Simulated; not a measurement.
**TiB on several prototypes: ranking of structure types by relaxed energy, by script**

A script is to give a ranking of structure types by relaxed energy; the system is TiB on several prototypes.

Computed with an electronic-structure code, driven from Python. Level of theory: DFT PBE, plane waves, PAW.

**1. Starting point**

TiB Pm-3m: It takes space group Pm-3m (No. 221, cubic). The conventional cell has a = 2.420 Å, b = 2.420 Å, c = 2.420 Å, α = 90.00°, β = 90.00°, γ = 90.00°. Around Ti (site symmetry m-3m) lie 8 B at 2.10 Å. Around B (site symmetry m-3m) lie 8 Ti at 2.10 Å.

TiB P4/mmm: It takes space group P4/mmm (No. 123, tetragonal). Conventional cell: a = 2.240 Å, b = 2.240 Å, c = 3.024 Å, α = 90.00°, β = 90.00°, γ = 90.00°. Around Ti (site symmetry 4/mmm) lie 8 B at 2.19 Å and 4 Ti at 2.24 Å. B (site symmetry 4/mmm) has 8 Ti at 2.19 Å and 4 B at 2.24 Å as nearest neighbours.

TiB P6_3/mmc: It takes space group P6_3/mmc (No. 194, hexagonal). Conventional cell: a = 2.780 Å, b = 2.780 Å, c = 4.448 Å, α = 90.00°, β = 90.00°, γ = 120.00°. Ti (site symmetry -3m) is surrounded by 6 B at 1.95 Å and 2 Ti at 2.22 Å. B (site symmetry -6m2) is surrounded by 6 Ti at 1.95 Å.

TiB P6_3mc: It takes space group P6_3mc (No. 186, hexagonal). Conventional cell: a = 2.970 Å, b = 2.970 Å, c = 4.850 Å, α = 90.00°, β = 90.00°, γ = 120.00°. Ti (site symmetry 3m) has 4 B at 1.82 Å as nearest neighbours. B (site symmetry 3m) has 4 Ti at 1.82 Å as nearest neighbours.

The script holds or builds the structure itself.

**2. The script**

File run_prototypes.py:

```python
"""Relaxed energies of TiB in several structure types."""

import dft as az
import numpy as np
import pandas as pd
import spglib


def cscl(a_site, b_site, a):
    return (
        az.Lattice.cubic(a)
        .space_group(221)
        .atom(a_site, [0, 0, 0])
        .atom(b_site, [0.5, 0.5, 0.5])
    )


def cuau(A, B, a):
    return (
        az.Lattice.from_parameters(a, a, 1.35 * a, alpha=90, beta=90, gamma=90)
        .space_group(123)
        .atom(A, [0, 0, 0])
        .atom(B, [0.5, 0.5, 0.5])
    )


def nias(A, B, a):
    return (
        az.Lattice.from_parameters(a, a, 1.6 * a, alpha=90, beta=90, gamma=120)
        .space_group(194)
        .atom(A, [0, 0, 0])
        .atom(B, [1 / 3, 2 / 3, 0.25])
    )


def wurtzite(a_site, b_site, a):
    return (
        az.Lattice.from_parameters(a, a, 1.633 * a, alpha=90, beta=90, gamma=120)
        .space_group(186)
        .atom(a_site, [1 / 3, 2 / 3, 0])
        .atom(b_site, [1 / 3, 2 / 3, 0.375])
    )


def compute(name, crystal):
    calc = (
        crystal.calculation()
        .functional("PBE")
        .scf(tolerance=1e-08)
        .basis(520)
        .kpoints(spacing=0.33)
        .occupations("fermi_dirac", width=0.05)
        .stress()
        .band_table()
    )
    calc = calc.relax(force_tolerance=0.03, cell=True)
    return calc.run(threads=1, backend="cpu")


def space_group(outcome):
    sites = outcome.report["lattice"]["sites"]
    kinds = sorted({site["symbol"] for site in sites})
    cell = (outcome.lattice.cell_ang, [site["position_frac"] for site in sites], [kinds.index(site["symbol"]) for site in sites])
    return spglib.get_spacegroup(cell, symprec=0.01)


def volume_per_atom(outcome):
    return abs(np.linalg.det(outcome.lattice.cell_ang)) / len(outcome.lattice.sites)


def main() -> None:
    # a is a first guess in angstrom
    phases = {}
    phases["CsCl"] = cscl("Ti", "B", 2.42)
    phases["CuAu"] = cuau("Ti", "B", 2.24)
    phases["NiAs"] = nias("Ti", "B", 2.78)
    phases["wurtzite"] = wurtzite("Ti", "B", 2.97)

    done = {name: compute(name, crystal) for name, crystal in phases.items()}

    energy = {name: o.report["energy_sigma0_ev"] / len(o.lattice.sites) for name, o in done.items()}
    lowest = min(energy.values())
    rows = [(name, len(o.lattice.sites), 1000 * (energy[name] - lowest), space_group(o), volume_per_atom(o)) for name, o in done.items()]
    rows.sort(key=lambda row: row[2])
    print(pd.DataFrame(rows, columns=["phase", "atoms", "dE (meV/atom)", "space group", "V (A^3/atom)"]).round(4).to_string(index=False))
    print("order:", " < ".join(row[0] for row in rows))


if __name__ == "__main__":
    main()
```

**3. Launch**

Launch:

```console
python run_prototypes.py
```

Log:

```text
DeckWarning: relax.cell: scf.convergence.dr2_threshold = 1e-8 eV is looser than the 2e-10 eV advised for a relaxation that steers and ends on the stress (1e-10 eV for each atom of the cell: 2). What an SCF threshold leaves in a stress goes as its square root, and in the free energy as the threshold itself, and one threshold admits the most on a small cell: of the crystals measured, under no hybrid functional and no lock of the moments, on runs that ended without the residual-converged pass, on stresses that held no estimate of that error, the worst erred by over 100 MPa in a component at 1e-7 eV an atom and by under 5 at 1e-10. Set scf.convergence.dr2_threshold to 2e-10 eV or tighter. The [...]
DeckWarning: relax.cell: scf.convergence.dr2_threshold = 1e-8 eV is looser than the 4e-10 eV advised for a relaxation that steers and ends on the stress (1e-10 eV for each atom of the cell: 4). What an SCF threshold leaves in a stress goes as its square root, and in the free energy as the threshold itself, and one threshold admits the most on a small cell: of the crystals measured, under no hybrid functional and no lock of the moments, on runs that ended without the residual-converged pass, on stresses that held no estimate of that error, the worst erred by over 100 MPa in a component at 1e-7 eV an atom and by under 5 at 1e-10. Set scf.convergence.dr2_threshold to 4e-10 eV or tighter. The [...]
   phase  atoms  dE (meV/atom)    space group  V (A^3/atom)
    CuAu      2         0.0000   P4/mmm (123)       10.6555
    CsCl      2       143.4290    Pm-3m (221)       10.8586
    NiAs      4       192.6251 P6_3/mmc (194)       12.2740
wurtzite      4       379.1589 P6_3/mmc (194)       14.4063
order: CuAu < CsCl < NiAs < wurtzite
```

(Warnings from the package without file and line, shortened.)

It took 84 s on 1 thread of Arm Neoverse V2, shared host; peak memory 0.48 GiB.

**4. Run by run**

One row for each of the 4 runs:

```tsv
run	system	space group at the end	energy from run 2 (meV/atom)	final volume (Å³/atom)	pressure (GPa)	SCF cycles in all	CPU time (s)
1	TiB (2 atoms)	Pm-3m	143.43	10.86	0.00	56	6.5
2	TiB (2 atoms)	P4/mmm	0.00	10.66	0.00	54	9.3
3	TiB (4 atoms)	P6_3/mmc	192.63	12.27	0.00	78	20
4	TiB (4 atoms)	P6_3/mmc	379.16	14.41	0.02	110	47
```

Energies are extrapolated to zero smearing width, as in the script. 

**5. How the relaxation of run 2 went**

Step by step:

```csv
step,energy from step 1 (eV/cell),largest force component (eV/Å),pressure (GPa),volume (Å³)
1,0.0000,0.0000,120.26,15.17
2,-1.1541,0.0000,57.08,17.29
3,-1.6618,0.0000,20.53,19.37
4,-1.7971,0.0000,2.46,21.04
5,-1.7988,0.0000,-0.89,21.40
6,-1.7995,0.0000,-0.02,21.30
7,-1.8024,0.0000,0.07,21.30
8,-1.8024,0.0000,0.00,21.31
9,-1.8024,0.0000,0.00,21.31
```

Step 1 is the start. Steps 7, 9 each repeat the geometry before them on a plane-wave basis chosen anew, so the energy can jump there without any move.

|  | before | after | change |
| --- | --- | --- | --- |
| a (Å) | 2.240 | 2.578 | +15.1 % |
| b (Å) | 2.240 | 2.578 | +15.1 % |
| c (Å) | 3.024 | 3.207 | +6.1 % |
| volume (Å³/atom) | 7.59 | 10.66 | +40.5 % |
| shortest distance (Å) | 2.190 | 2.428 | +10.9 % |
| space group (0.01 Å) | P4/mmm | P4/mmm | same |

The run keeps the 16 symmetry operations of the start, so it could not have lowered the symmetry.

**6. Path of the relaxation of run 4**

Relaxation path:

```csv
step,energy from step 1 (eV/cell),largest force component (eV/Å),pressure (GPa),volume (Å³)
1,0.0000,1.2044,122.33,37.05
2,-3.1058,0.9585,71.48,42.14
3,-4.9749,0.6039,38.46,47.32
4,-5.9766,0.3481,17.88,52.14
5,-6.5334,0.3203,6.07,55.65
6,-6.9931,0.5753,0.74,57.02
7,-7.3975,0.7116,0.01,56.86
8,-7.5802,0.0060,-2.25,57.89
9,-7.3537,0.1088,15.81,51.84
10,-7.5963,0.0012,0.41,56.64
11,-7.5971,0.0001,0.01,56.82
12,-7.6616,0.0001,1.53,56.82
13,-7.6678,0.0005,0.23,57.51
14,-7.6679,0.0002,0.02,57.63
15,-7.6680,0.0002,0.02,57.63
```

Step 1 is the start. Steps 12, 15 each repeat the geometry before them on a plane-wave basis chosen anew, so the energy can jump there without any move. Step 9 was tried and not accepted.

|  | before | after | change |
| --- | --- | --- | --- |
| a (Å) | 2.970 | 3.870 | +30.3 % |
| b (Å) | 2.970 | 3.870 | +30.3 % |
| c (Å) | 4.850 | 4.442 | -8.4 % |
| volume (Å³/atom) | 9.26 | 14.41 | +55.5 % |
| shortest distance (Å) | 1.819 | 2.221 | +22.1 % |
| space group (0.01 Å) | P6_3mc | P6_3/mmc | changed |

**7. Outcome**

| quantity | value |
| --- | --- |
| runs compared | 4 |
| lowest | run 2 (P4/mmm) |
| next above it by | 143.4 meV/atom |

**Reading.** Of those tried, run 2 (P4/mmm) is lowest; run 1 (Pm-3m) lies 143.4 meV/atom above it. In CPU time, run 4 cost about 7.2 times as much as run 1. In run 2, the volume grew by 40.5 % over 6 moves, and the space group stayed P4/mmm. In run 4, over 11 moves the cell grew by 55.5 % in volume, and within 0.02 Å the space group became P6_3/mmc. Notes:
- No spin polarisation was allowed.
- For the metals among these cells the mesh is coarse, so their volumes and pressures are rough.
- The cells are built on prototypes, so they need not be phases found in nature. Rows bear the name of their start, and a relaxation keeps or raises the symmetry. Differences under about 40 meV an atom lie within the error of mesh and functional.
